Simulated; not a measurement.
# Mg3SiN: a closer look at a trial structure

The task, for Mg3SiN: see whether it has a gap, which orbitals make up the states near it and how charge is shared.

Computed with an electronic-structure code (DFT PBE, scalar-relativistic, plane waves, PAW, unless a step's input says otherwise).

1 further run of the same task is left out (set aside as unsound or not needed).

## (1) Starting point

Symmetry: P4/mmm, No. 123, tetragonal system. Conventional cell: a = 5.740 Å, b = 5.740 Å, c = 3.338 Å, α = 90.00°, β = 90.00°, γ = 90.00°. Around Mg (site symmetry mmm) lie 2 N at 2.87 Å and 2 Mg at 2.87 Å. Mg (site symmetry 4/mmm) has 4 Mg at 2.87 Å as nearest neighbours. Si (site symmetry 4/mmm) is surrounded by 2 N at 1.67 Å. N (site symmetry 4/mmm) has 2 Si at 1.67 Å as nearest neighbours.

As a file:

```xyz
5
Lattice="5.7400 0.0000 0.0000 0.0000 5.7400 0.0000 0.0000 0.0000 3.3382" Properties=species:S:1:pos:R:3 pbc="T T T"
Mg    0.0000    2.8700    0.0000
Mg    2.8700    0.0000    0.0000
Mg    0.0000    0.0000    0.0000
Si    2.8700    2.8700    1.6691
N     2.8700    2.8700    0.0000
```

The cell was relaxed beforehand at this level, from a generated guess; it needn't be the stable form of this composition. At a tolerance of 0.05 Å it has space group P4/mmm (No. 123); it has 22.00 Å³/atom, an uncorrected energy of +0.48 eV/atom over the elements.

## (2) Electronic structure at the relaxed geometry

The input, input.yaml:

```yaml
crystal:
  lattice:
    - [5.739994206, 0.0, 0.0]
    - [0.0, 5.739994206, 0.0]
    - [0.0, 0.0, 3.3382030202]
  atoms:
    - { symbol: Mg, position: [0.0, 0.5, 0.0] }
    - { symbol: Mg, position: [0.5, 0.0, 0.0] }
    - { symbol: Mg, position: [0.0, 0.0, 0.0] }
    - { symbol: Si, position: [0.5, 0.5, 0.5] }
    - { symbol: "N", position: [0.5, 0.5, 0.0] }
basis:
  ecutwfc: 420
kpoints:
  mp_grid: { grid: [8, 8, 12] }
  band_path:
    path:
      - [[0.0, 0.0, 0.0], [0.0, 0.5, 0.0], [0.5, 0.5, 0.0], [0.0, 0.0, 0.0], [0.0, 0.0, 0.5], [0.0, 0.5, 0.5], [0.5, 0.5, 0.5], [0.0, 0.0, 0.5]]
      - [[0.0, 0.5, 0.0], [0.0, 0.5, 0.5]]
      - [[0.5, 0.5, 0.0], [0.5, 0.5, 0.5]]
    npoints: 14
hamiltonian:
  xc: pbe
scf:
  occupations: { method: gaussian, width: 0.1 }
  n_extra_bands: 12
output:
  forces: true
  stress: true
  eigenvalues: true
  populations: true
  dos: { projected: true, de: 0.02, nscf_kmesh: { grid: [10, 10, 15] } }
  bader: true
  write_density: true
  write_potential: true
  elf: true
  volumetric_format: npy
```

Launch:

```sh
$ dft run input.yaml --threads 1 --pin off --max-ram 2560MiB --backend cpu --events-out ev --progress --plain --runs-dir out
```

What it wrote:

```text
Warning: RAYON_NUM_THREADS=1 ignored (pool sized by the plan → 1); use --threads N
scf.n_extra_bands = 12 over 20 filled bands (N_el = 39.0): the run solves 32 bands
Engine: dft, x86_64-unknown-linux-gnu
Pseudopotentials: kind: paw
Pseudopotential: Mg, paw, valence charge 10, recommended cutoff 420 eV (normal), Mg.paw
Pseudopotential: Si, paw, valence charge 4, recommended cutoff 420 eV (normal), Si.paw
Pseudopotential: N, paw, valence charge 5, recommended cutoff 420 eV (normal), N.paw
Functional definition: PBE
  parameter kappa = 0.804
  parameter beta = 0.06672455060314922
  exchange = pbe_x(kappa = kappa, mu = beta*pi^2/3)
  correlation = pbe_c(beta = beta)
Crystal: 5 atoms, lattice volume = 109.986 Å³
Basis set: ecut = 420 eV, 2183 PW (Γ), exchange–correlation on 80×80×48 points (8 copies of the dense FFT grid, shifted against one another)
Bands: 32, of which v1, the nominal top of the filled ones, is band 20 counted from 1 (19 counted from 0)
Symmetry: 16 space group operations
Space group: P4/mmm (ITA 123), of the structure as read, at distance tolerance 4.8e-5 Å
k-points: 105 of 768
Non-local potential: Mg, projectors of the file, l = 0: 3, l = 1: 2, l = 2: 1
Non-local potential: Si, projectors of the file, l = 0: 2, l = 1: 2, l = 2: 2
Non-local potential: N, projectors of the file, l = 0: 2, l = 1: 2, l = 2: 1
PAW form: soft (Blöchl's): semilocal exchange-correlation on the pseudo side does not see the compensation charge
PAW one-centre angular grid: Mg, 110 points (default); XC on 64 Gauss nodes
PAW one-centre angular grid: Si, 110 points (default); XC on 64 Gauss nodes
PAW one-centre angular grid: N, 110 points (default); XC on 64 Gauss nodes
Initial density: superposition of atomic densities (neutral atoms: chi_scale 0, normalization atom), corrected by the library's trained network
Initial wavefunctions: pseudopotential atomic-orbital guess
Functional: x = pbe(κ = 0.804, μ = 0.2195149727645171), c = pbe(β = 0.06672455060314922)
SCF iter   1: F=—  HF=-6788.852527 eV  |F-HF|=—  |Δ(HF+E_count)|=         —  Δρ=6.34e-3  dr2=1.96e-1  ethr=1.77e-3  ⟨swp⟩=8.0  Hψ=17923  notcnv=0  defer=155
preconditioner: auto → Kerker (q_TF=auto, 2.295 Å⁻¹)  [metal: Δε(μ)=0.001 eV  Ē_g=8.833 eV  σ=0.100 eV  W_gap=0.00  n_scr=22 (ndim 8)  ℏωp=12.8 eV  f_vac=0.000  D(μ)=2.85/eV (n_scr^D=10)]
SCF iter   2: F=—  HF=-6788.831169 eV  |F-HF|=—  |Δ(HF+E_count)|=   2.14e-2  Δρ=4.06e-3  dr2=9.15e-2  ethr=5.04e-4  ⟨swp⟩=1.0  Hψ=4200  notcnv=0  defer=197
SCF iter   3: F=—  HF=-6788.814378 eV  |F-HF|=—  |Δ(HF+E_count)|=   1.68e-2  Δρ=1.22e-3  dr2=1.44e-3  ethr=2.35e-4  ⟨swp⟩=2.0  Hψ=3521  notcnv=0  defer=197
SCF iter   4: F=—  HF=-6788.814246 eV  |F-HF|=—  |Δ(HF+E_count)|=   1.31e-4  Δρ=4.76e-4  dr2=4.61e-4  ethr=3.70e-6  ⟨swp⟩=2.0  Hψ=5415  notcnv=0  defer=377
SCF iter   5: F=—  HF=-6788.814080 eV  |F-HF|=—  |Δ(HF+E_count)|=   1.67e-4  Δρ=1.93e-4  dr2=8.65e-5  ethr=1.18e-6  ⟨swp⟩=2.2  Hψ=4317  notcnv=0  defer=377
SCF iter   6: F=—  HF=-6788.814218 eV  |F-HF|=—  |Δ(HF+E_count)|=   1.39e-4  Δρ=4.19e-5  dr2=4.33e-6  ethr=2.22e-7  ⟨swp⟩=2.9  Hψ=4913  notcnv=0  defer=523
SCF iter   7: F=—  HF=-6788.814218 eV  |F-HF|=—  |Δ(HF+E_count)|=   8.81e-7  Δρ=1.34e-5  dr2=3.50e-7  ethr=1.11e-8  ⟨swp⟩=1.8  Hψ=2967  notcnv=0  defer=528
SCF iter   8: F=-6788.814218 eV  HF=-6788.814218 eV  |F-HF|=3.15e-9  |Δ(HF+E_count)|=   5.91e-8  Δρ=2.73e-6  dr2=1.04e-8  ethr=2.56e-10  ⟨swp⟩=16.0  Hψ=24798  notcnv=0
SCF 1 converged in 8 iterations: F = -6788.814218 eV  dr2 = 1.04e-8
NSCF: frozen V_eff on 129 k-points
NSCF: frozen V_eff on 168 k-points
SCF converged after 8 iterations
Free energy (F): -6788.814218 eV
Harris-Foulkes:  -6788.814218 eV  (|F-HF|=3.15e-9)
Internal energy: -6788.801597 eV  (E = F + TS)
E sigma→0 (E₀):  -6788.807907 eV
Entropy (-TS):   -0.012621 eV (-2.524 meV/atom)
Fermi energy:    4.942905 eV
--- Per-component energies (eV) ---
  E_band       = -1124.257224
  E_kinetic    = 394.495006
  E_local      = -5451.570233  (includes V_loc(G=0)·N_el)
  E_nonlocal   = 359.760481
  E_hartree    = 1956.117937
  E_xc         = -198.296779
  E_vxc        = -230.124421  (∫ρ·V_xc dr)
  E_paw        = -1518.675116  (= ΣΔE_a)
  E_vpaw       = -109.051272  (= ΣTr[D̂ρ^β])
  E_aug_tail   = 0.000080  (compensation charges beyond the density's cutoff)
  E_ewald      = -2330.632973
  E_smearing   = -0.012621  (= −TS)
  E_closure    = -0.000000  (closes the sum)
  Σ components = -6788.814218   (vs F -6788.814218, Δ=0.00e0)
--- Forces (eV/Å), atoms counted from 1 ---
  atom   1  Mg     0.00000000     0.00000000     0.00000000
  atom   2  Mg     0.00000000     0.00000000     0.00000000
  atom   3  Mg    -0.00000000     0.00000000     0.00000000
  atom   4  Si     0.00000000     0.00000000     0.00000000
  atom   5  N      0.00000000     0.00000000     0.00000000
  max |Σ_I F_I| component: 9.19e-29 eV/Å
--- Stress (GPa, compression-positive) ---
       -0.015529       0.000000       0.000000
        0.000000      -0.015529       0.000000
        0.000000       0.000000      -0.017297
  P = ⅓ Tr σ = -0.0161 GPa (-0.161 kbar)
--- Band table (eV; the first three rows and the last of 105) ---
  k-point 0: bands = ["-71.5050", "-71.5049", "-71.1579", "-38.2752", "-38.2752", "-38.2735", "-38.2735", "-38.2297", "-38.2295", "-37.9178", "-37.9112", "-37.9112", "-11.9393", "-2.2978", "-0.5130", "-0.5130", "-0.4844", "3.1857", "3.5455", "4.8273", "4.8273", "7.4603", "7.8996", "8.7027", "8.7027", "12.1833", "12.4073", "13.1556", "13.1556", "13.4487", "14.1387", "14.1387"]
  k-point 1: bands = ["-71.5049", "-71.5049", "-71.1579", "-38.2751", "-38.2751", "-38.2734", "-38.2734", "-38.2303", "-38.2301", "-37.9184", "-37.9112", "-37.9112", "-11.8908", "-2.6007", "-0.4459", "-0.4459", "-0.3334", "3.2792", "3.7890", "4.8924", "4.8924", "7.5775", "7.9900", "8.4481", "8.4481", "10.5510", "12.5092", "12.5092", "13.2074", "14.0561", "14.1762", "14.8712"]
  k-point 2: bands = ["-71.5048", "-71.5048", "-71.1578", "-38.2750", "-38.2750", "-38.2733", "-38.2733", "-38.2320", "-38.2318", "-37.9201", "-37.9110", "-37.9110", "-11.7519", "-3.2902", "-0.2491", "-0.2491", "0.0250", "3.5590", "4.3854", "5.0736", "5.0736", "7.7533", "7.7533", "7.8190", "8.2607", "9.0513", "11.8957", "11.9619", "11.9619", "14.1034", "14.1508", "14.1508"]
  k-point 104: bands = ["-71.5045", "-71.5045", "-71.1575", "-38.2746", "-38.2738", "-38.2715", "-38.2707", "-38.2388", "-38.2388", "-37.9272", "-37.9123", "-37.9123", "-11.0305", "-5.4473", "0.7430", "0.7430", "3.2607", "3.2607", "3.8321", "4.8284", "5.6628", "5.6628", "6.1720", "8.1898", "8.7214", "8.7214", "11.0703", "11.5363", "12.0395", "12.7229", "13.3575", "13.4740"]
--- Löwdin populations: 5 sites ---
  site symbol       q [e]
     0     Mg      9.2076
     1     Mg      9.2076
     2     Mg      9.5661
     3     Si      3.8316
     4      N      5.9737
  spilling = 0.031114 (of n_electrons = 39.000000)
--- Bader charges: 5 sites ---
  site symbol  charge [e]  shift [e]
     0     Mg      0.7199     0.0002
     1     Mg      0.7199     0.0002
     2     Mg     -0.4222     0.0004
     3     Si      1.3596     0.0067
     4      N     -2.3774     0.0067
  estimated error of the sums over rays = 6.7e-4 e
```

It took 2 min on 1 thread of Intel Xeon Platinum 8488C (Sapphire Rapids), shared host; peak memory 0.69 GiB.

Site by site:

```
atom  Löwdin electrons  Bader charge (e)  Bader volume (Å³)
 Mg1              9.21             +0.72               18.4
 Mg2              9.21             +0.72               18.4
 Mg3              9.57             -0.42               32.8
 Si4              3.83             +1.36               19.6
  N5              5.97             -2.38               20.7
```

The Löwdin counts miss 1.21 of the 39 electrons, which the atomic orbitals do not span, so they are no charges.

From bands.tsv, the levels nearest the Fermi level at the path's corners, in eV from the Fermi level:

| point | band 17 | band 18 | band 19 | band 20 | band 21 | band 22 | band 23 | band 24 |
| --- | --- | --- | --- | --- | --- | --- | --- | --- |
| Γ | -5.43 | -1.76 | -1.40 | -0.12 | -0.12 | 2.52 | 2.96 | 3.76 |
| X | -3.96 | -3.27 | -0.72 | -0.66 | 0.38 | 2.67 | 2.90 | 4.40 |
| M | -3.90 | -2.46 | -1.60 | -1.60 | 3.20 | 3.77 | 4.04 | 4.33 |
| Γ | -5.43 | -1.76 | -1.40 | -0.12 | -0.12 | 2.52 | 2.96 | 3.76 |
| Z | -2.26 | -1.66 | -0.54 | -0.54 | 1.26 | 1.84 | 2.03 | 2.03 |
| R | -2.12 | -1.04 | -0.40 | -0.39 | -0.34 | 1.38 | 1.74 | 3.08 |
| A | -1.68 | -1.68 | -1.11 | -0.12 | 0.72 | 0.72 | 1.23 | 3.25 |
| Z | -2.26 | -1.66 | -0.54 | -0.54 | 1.26 | 1.84 | 2.03 | 2.03 |
| X | -3.96 | -3.27 | -0.72 | -0.66 | 0.38 | 2.67 | 2.90 | 4.40 |
| R | -2.12 | -1.04 | -0.40 | -0.39 | -0.34 | 1.38 | 1.74 | 3.08 |
| M | -3.90 | -2.46 | -1.60 | -1.60 | 3.20 | 3.77 | 4.04 | 4.33 |
| A | -1.68 | -1.68 | -1.11 | -0.12 | 0.72 | 0.72 | 1.23 | 3.25 |

States per cell in windows of 1 eV, from dos.tsv and pdos.tsv (zero at the Fermi level):

| from | to | total | Mg 3s | Si 3s | Si 3p | N 2p |
| --- | --- | --- | --- | --- | --- | --- |
| -8 | -7 | 0.57 | 0.00 | 0.03 | 0.14 | 0.39 |
| -7 | -6 | 0.29 | 0.10 | 0.00 | 0.09 | 0.10 |
| -6 | -5 | 1.98 | 0.40 | 0.00 | 0.65 | 0.92 |
| -5 | -4 | 2.00 | 0.40 | 0.01 | 0.26 | 1.26 |
| -4 | -3 | 0.98 | 0.64 | 0.03 | 0.03 | 0.22 |
| -3 | -2 | 1.37 | 0.78 | 0.08 | 0.09 | 0.21 |
| -2 | -1 | 2.19 | 1.07 | 0.10 | 0.35 | 0.31 |
| -1 | 0 | 2.17 | 0.56 | 0.27 | 0.45 | 0.18 |
| 0 | 1 | 2.49 | 0.58 | 0.23 | 0.48 | 0.22 |
| 1 | 2 | 2.34 | 0.36 | 0.14 | 0.40 | 0.18 |
| 2 | 3 | 2.46 | 0.19 | 0.08 | 0.52 | 0.30 |
| 3 | 4 | 2.39 | 0.22 | 0.06 | 0.27 | 0.11 |
| 4 | 5 | 2.94 | 0.15 | 0.07 | 0.24 | 0.12 |
| 5 | 6 | 2.83 | 0.16 | 0.02 | 0.16 | 0.06 |

A further 27 or so states lie below the table's range.

Density in a lattice plane of the grid's cell (edges 5.74 and 3.34 Å, at 0.500 of the third edge), which holds Mg and Si and N.

Ten even steps from '0' (0.08 e/Å³) to '9' (29.30 e/Å³):
```
531000000000100000000013
000000000000000000000000
000000000000000000000000
000000000000000000000000
000000000000000000000000
000000000000000000000000
000000000000000000000000
000000000000000000000000
000000000000000000000000
000000000000000000000000
531000000000100000000013
961000000001110000000016
```
Columns run along the first of these edges and rows up along the second, over one cell in 24 and 12 even steps from the bottom left corner. Atoms in the plane (fractional): Mg at (0.00, 0.00), Si at (0.50, 0.50), N at (0.50, 0.00).

ELF in the same plane.

Values, 6 rows by 12 columns:
```
0.38 0.18 0.07 0.19 0.50 0.81 0.81 0.81 0.50 0.19 0.07 0.18
0.20 0.29 0.38 0.39 0.51 0.49 0.48 0.49 0.51 0.39 0.38 0.29
0.72 0.65 0.50 0.60 0.72 0.32 0.40 0.32 0.72 0.60 0.50 0.65
0.20 0.29 0.38 0.39 0.51 0.49 0.48 0.49 0.51 0.39 0.38 0.29
0.38 0.18 0.07 0.19 0.50 0.81 0.81 0.81 0.50 0.19 0.07 0.18
0.20 0.41 0.04 0.18 0.66 0.74 0.11 0.74 0.66 0.18 0.04 0.41
```
Columns run along the first of these edges and rows up along the second, over one cell in 12 and 6 even steps from the bottom left corner. Atoms in the plane (fractional): Mg at (0.00, 0.00), Si at (0.50, 0.50), N at (0.50, 0.00).

Both are smooth fields of the valence electrons: close to the nuclei they are not physical.

Outside the cores ELF peaks at 0.84 in the shell around N, 0.8 Å from N; 0.78 on the Mg–Mg line, 1.4 Å from Mg; 0.73 beside Si, off the lines to its neighbours, 1.1 Å from Si.

## (3) A run with other settings

The input, input.yaml:

```yaml
crystal:
  lattice:
    - [5.739994206, 0.0, 0.0]
    - [0.0, 5.739994206, 0.0]
    - [0.0, 0.0, 3.3382030202]
  atoms:
    - { symbol: Mg, position: [0.0, 0.5, 0.0] }
    - { symbol: Mg, position: [0.5, 0.0, 0.0] }
    - { symbol: Mg, position: [0.0, 0.0, 0.0] }
    - { symbol: Si, position: [0.5, 0.5, 0.5] }
    - { symbol: "N", position: [0.5, 0.5, 0.0] }
basis:
  ecutwfc: 420
kpoints:
  mp_grid: { grid: [8, 8, 12], kspacing: 0.3 }
hamiltonian:
  xc: pbe
scf:
  occupations: { method: gaussian, width: 0.1 }
  max_iter: 80
output:
  forces: true
  eigenvalues: true
  stress: true
```

Launch:

```sh
$ dft run input.yaml --threads 1 --pin off --max-ram 2560MiB --backend cpu --events-out ev --progress --plain --runs-dir out
```

What it wrote:

```text
Error: invalid value for `kpoints.mp_grid.kspacing`: mutually exclusive with `grid` — set one or the other
```

It took 0.07 s on 1 thread of Intel Xeon Platinum 8488C (Sapphire Rapids), shared host; peak memory 0.094 GiB.

## (4) Reading the log

The run ended at the input check. Its message: «invalid value for `kpoints.mp_grid.kspacing`: mutually exclusive with `grid` — set one or the other»

The suspect setting: kpoints.mp_grid.kspacing is 0.3. The mesh can't be built from what was typed.

Remedy: delete kpoints.mp_grid.kspacing.

## (5) Results

```
                 quantity                                   value
                      gap                            none (metal)
states at the Fermi level                    2.62 per eV per cell
            Bader charges  Mg -0.42 to +0.72, Si +1.36, N -2.38 e
```

In words: There is no gap at this level. Charge transfer between the atoms is strong (Bader charges up to 2.4 e). The final runs have no spin polarisation, so no magnetic state was tried and one may lie lower.
